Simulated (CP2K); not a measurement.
# PBE/TZV2P-MOLOPT-PBE-GTH (core potential) run of GeSiH4O2 (SMILES [OH][Ge][O][SiH3])

What is the energy change on altering one bond length of GeSiH4O2 at PBE/TZV2P-MOLOPT-PBE-GTH (core potential)? 

The calculation is run with CP2K 2026.2.

1 further run of the same task is left out (set aside as unsound or not needed).

### Step 1. The system as given

The species is GeSiH4O2 (8 atoms), meant as a singlet with charge 0. SMILES: `[OH][Ge][O][SiH3]`. The shape is that of a PBE0-D4/def2-TZVP optimisation. This is one conformer, not always the lowest.

Bond lengths: O1–Ge2 1.774 Å, Ge2–O3 1.800 Å, O3–Si4 1.640 Å, O1–H5 0.964 Å, Si4–H6 1.486 Å, Si4–H7 1.490 Å, Si4–H8 1.486 Å. Angles: O1–Ge2–O3 96.3°, Ge2–O3–Si4 137.6°, Ge2–O1–H5 112.5°, O3–Si4–H6 109.6°, O3–Si4–H7 110.8°, O3–Si4–H8 109.6°, H6–Si4–H7 108.8°, H6–Si4–H8 109.2°, H7–Si4–H8 108.8°.

### Step 2. A single-point energy at PBE/TZV2P-MOLOPT-PBE-GTH (core potential)

mol.inp reads:

```
&GLOBAL
  PROJECT mol
  RUN_TYPE ENERGY
  PRINT_LEVEL MEDIUM
&END GLOBAL
&FORCE_EVAL
  METHOD Quickstep
  &DFT
    BASIS_SET_FILE_NAME BASIS_MOLOPT_UZH
    POTENTIAL_FILE_NAME POTENTIAL_UZH
    &QS
      METHOD GPW
      EPS_DEFAULT 1.0E-10
    &END QS
    &MGRID
      CUTOFF 400
      REL_CUTOFF 50
      NGRIDS 4
    &END MGRID
    &POISSON
      PERIODIC NONE
      POISSON_SOLVER MULTIPOLE
    &END POISSON
    &SCF
      SCF_GUESS ATOMIC
      EPS_SCF 1.0E-06
      MAX_SCF 30
      &OT
        MINIMIZER CG
        PRECONDITIONER FULL_SINGLE_INVERSE
      &END OT
      &OUTER_SCF
        EPS_SCF 1.0E-06
        MAX_SCF 8
      &END OUTER_SCF
    &END SCF
    &XC
      &XC_FUNCTIONAL PBE
      &END XC_FUNCTIONAL
    &END XC
    &PRINT
      &MOMENTS
        PERIODIC F
        REFERENCE COM
        MAX_MOMENT 1
      &END MOMENTS
      &MO_CUBES
        NLUMO 5
        NHOMO -1
        WRITE_CUBE F
      &END MO_CUBES
      &HIRSHFELD OFF
      &END HIRSHFELD
    &END PRINT
  &END DFT
  &SUBSYS
    &CELL
      ABC 10.7 11.8 9.2
      PERIODIC NONE
    &END CELL
    &COORD
      UNIT bohr
      O      2.6647028     4.7343309     0.2825141
      Ge     3.0687263     1.7056668    -1.0986868
      O      0.1593039     0.3783232     0.0585815
      Si    -1.3513432    -2.3226624    -0.1069585
      H      1.1096472     4.8703911     1.2218969
      H     -3.8663797    -1.9237412    -1.2897381
      H      0.0918407    -4.1851764    -1.6491640
      H     -1.7022653    -3.3652243     2.4761081
    &END COORD
    &TOPOLOGY
      &CENTER_COORDINATES
      &END CENTER_COORDINATES
    &END TOPOLOGY
    &KIND O
      BASIS_SET TZV2P-MOLOPT-PBE-GTH-q6
      POTENTIAL GTH-PBE-q6
    &END KIND
    &KIND Ge
      BASIS_SET TZV2P-MOLOPT-PBE-GTH-q4
      POTENTIAL GTH-PBE-q4
    &END KIND
    &KIND Si
      BASIS_SET TZV2P-MOLOPT-PBE-GTH-q4
      POTENTIAL GTH-PBE-q4
    &END KIND
    &KIND H
      BASIS_SET TZV2P-MOLOPT-PBE-GTH-q1
      POTENTIAL GTH-PBE-q1
    &END KIND
  &END SUBSYS
&END FORCE_EVAL
```

On the command line:

```bash
$ OMP_NUM_THREADS=1 cp2k.psmp -i mol.inp -o mol.out
```

Output (excerpt; [...] marks lines left out):

```text
CP2K| version string:                                       CP2K version 2026.2
[...]
 GLOBAL| Method name                                                        CP2K
[...]
 GLOBAL| Run type                                                         ENERGY
[...]
 DFT| Spin restricted Kohn-Sham (RKS) calculation                            RKS
 DFT| Multiplicity                                                             1
[...]
 DFT| Charge                                                                   0
[...]
 FUNCTIONAL| PBE:
 QS| Method:                                                                 GPW
[...]
 QS| Density cutoff [a.u.]:                                                200.0
[...]
 QS| Relative density cutoff [a.u.]:                                        25.0
[...]
                             - Atoms:                                          8
[...]
                             - Spherical basis functions:                    172
[...]
 Number of electrons:                                                         24
[...]
     1 OT CG       0.80E-01    2.6     0.11841646       -40.7468887247 -4.07E+01
[...]
    22 OT CG       0.10E+00    2.7     0.00000097       -42.3099958877 -3.17E-10
  *** SCF run converged in    22 steps ***
[...]
  Overlap energy of the core charge distribution:               0.00000024188316
  Self energy of the core charge distribution:               -107.31845426210984
  Core Hamiltonian energy:                                     29.91292242264420
  Hartree energy:                                              45.89152634477598
  Exchange-correlation energy:                                -10.79599063494200
  Total energy:                                               -42.30999588774851
[...]
                     Mulliken Population Analysis
 #  Atom  Element  Kind  Atomic population                           Net charge
       1     O        1          6.494284                             -0.494284
       2     Ge       2          3.213970                              0.786030
       3     O        1          6.682664                             -0.682664
       4     Si       3          3.462056                              0.537944
       5     H        4          0.868347                              0.131653
       6     H        4          1.088087                             -0.088087
       7     H        4          1.100878                             -0.100878
       8     H        4          1.089714                             -0.089714
 # Total charge                             24.000000                  0.000000
[...]
  Dipole moment [Debye]
    X= -0.1864029E+00 Y= -0.6381791E+00 Z= -0.1542262E+00  Total=      0.6824986
[...]
 HOMO - LUMO gap [eV] :    4.085504
 ENERGY| Total FORCE_EVAL ( QS ) energy [hartree]            -42.309995887748507
[...]
```

Run time: 98 s. Hardware: 1 thread of Arm Neoverse N1, shared host; peak memory 0.93 GiB.

### Step 3. The distorted shape, same level

run.inp reads:

```
&GLOBAL
  PROJECT run
  RUN_TYPE ENERGY
  PRINT_LEVEL MEDIUM
&END GLOBAL
&FORCE_EVAL
  METHOD QUICKSTEP
  &DFT
    BASIS_SET_FILE_NAME BASIS_MOLOPT_UZH
    POTENTIAL_FILE_NAME POTENTIAL_UZH
    CHARGE 0
    MULTIPLICITY 1
    &QS
      METHOD GPW
      EPS_DEFAULT 1.0E-10
    &END QS
    &MGRID
      CUTOFF 400
      REL_CUTOFF 50
      NGRIDS 4
    &END MGRID
    &POISSON
      PERIODIC NONE
      POISSON_SOLVER MULTIPOLE
    &END POISSON
    &SCF
      SCF_GUESS ATOMIC
      EPS_SCF 1.0E-06
      MAX_SCF 100
      ADDED_MOS 10
      &DIAGONALIZATION
        ALGORITHM STANDARD
      &END DIAGONALIZATION
      &MIXING
        METHOD BROYDEN_MIXING
        ALPHA 0.3
        NBUFFER 8
      &END MIXING
    &END SCF
    &XC
      &XC_FUNCTIONAL PBE
      &END XC_FUNCTIONAL
    &END XC
    &PRINT
      &MOMENTS
        PERIODIC F
        REFERENCE COM
        MAX_MOMENT 1
      &END MOMENTS
      &MO ON
        ENERGIES T
        OCCUPATION_NUMBERS T
        NDIGITS 6
        &EACH
          QS_SCF 0
        &END EACH
        ADD_LAST NUMERIC
      &END MO
      &HIRSHFELD OFF
      &END HIRSHFELD
    &END PRINT
  &END DFT
  &SUBSYS
    &CELL
      ABC [angstrom] 11.7 11.8 9.5
      PERIODIC NONE
    &END CELL
    &COORD
      O      2.474780     2.336426     0.650201
      Ge     2.688580     0.733726    -0.080699
      O      1.148980     0.031326     0.531701
      Si     0.349580    -1.397974     0.444101
      H      1.651880     2.408426     1.147301
      H     -2.046000    -1.018000    -0.682500
      H      1.113280    -2.383574    -0.371999
      H      0.163880    -1.949674     1.811001
    &END COORD
    &TOPOLOGY
      &CENTER_COORDINATES
      &END CENTER_COORDINATES
    &END TOPOLOGY
    &KIND O
      BASIS_SET TZV2P-MOLOPT-PBE-GTH-q6
      POTENTIAL GTH-PBE-q6
    &END KIND
    &KIND Ge
      BASIS_SET TZV2P-MOLOPT-PBE-GTH-q4
      POTENTIAL GTH-PBE-q4
    &END KIND
    &KIND Si
      BASIS_SET TZV2P-MOLOPT-PBE-GTH-q4
      POTENTIAL GTH-PBE-q4
    &END KIND
    &KIND H
      BASIS_SET TZV2P-MOLOPT-PBE-GTH-q1
      POTENTIAL GTH-PBE-q1
    &END KIND
  &END SUBSYS
&END FORCE_EVAL
```

On the command line:

```bash
$ OMP_NUM_THREADS=1 cp2k.psmp run.inp > run.out
```

Output (excerpt; [...] marks lines left out):

```text
CP2K| version string:                                       CP2K version 2026.2
[...]
 GLOBAL| Method name                                                        CP2K
[...]
 GLOBAL| Run type                                                         ENERGY
[...]
 DFT| Spin restricted Kohn-Sham (RKS) calculation                            RKS
 DFT| Multiplicity                                                             1
[...]
 DFT| Charge                                                                   0
[...]
 FUNCTIONAL| PBE:
 QS| Method:                                                                 GPW
[...]
 QS| Density cutoff [a.u.]:                                                200.0
[...]
 QS| Relative density cutoff [a.u.]:                                        25.0
[...]
                             - Atoms:                                          8
[...]
                             - Spherical basis functions:                    172
[...]
 Number of electrons:                                                         24
[...]
     1 NoMix/Diag. 0.30E+00    2.7     0.73086737       -41.8017937974 -4.18E+01
[...]
    23 Broy./Diag. 0.30E+00    4.1     0.00000051       -42.2000060229  4.57E-07
  *** SCF run converged in    23 steps ***
[...]
  Overlap energy of the core charge distribution:               0.00000023279703
  Self energy of the core charge distribution:               -107.31845426210984
  Core Hamiltonian energy:                                     29.64850243720531
  Hartree energy:                                              46.12112396828876
  Exchange-correlation energy:                                -10.65117839906242
  Total energy:                                               -42.20000602288115
[...]
  Dipole moment [Debye]
    X=  0.1896514E+01 Y= -0.5930694E+00 Z=  0.6369229E+00  Total=      2.0866645
 ENERGY| Total FORCE_EVAL ( QS ) energy [hartree]            -42.200006022881155
[...]
```

Run time: 89 s. Hardware: 1 thread of Arm Neoverse N1, shared host; peak memory 1.8 GiB.

### Step 4. Results

At PBE/TZV2P-MOLOPT-PBE-GTH (core potential):

| quantity | value |
| --- | --- |
| first shape: total energy | -42.31000 Eh |
| first shape: dipole moment | 0.68 D |
| first shape: HOMO energy | -6.71 eV |
| first shape: LUMO energy | -2.62 eV |
| first shape: HOMO–LUMO gap | 4.09 eV |
| distorted shape: total energy | -42.20001 Eh |
| distorted shape: dipole moment | 2.09 D |
| distorted shape: HOMO energy | -5.83 eV |
| distorted shape: LUMO energy | -3.13 eV |
| distorted shape: HOMO–LUMO gap | 2.70 eV |
| energy change with the Si4–H6 bond stretched from 1.486 to 2.674 Å | 2.993 eV |

What this shows: One bond (distorted shape) is far stretched, which a spin-restricted single reference describes badly; a broken-symmetry solution may lie lower. With the Si4–H6 bond stretched from 1.486 to 2.674 Å the energy rises by 2.99 eV (289 kJ/mol). The first shape isn't relaxed at this level, so the change isn't measured from a minimum. A restricted reference can't describe the breaking bond well at this length.
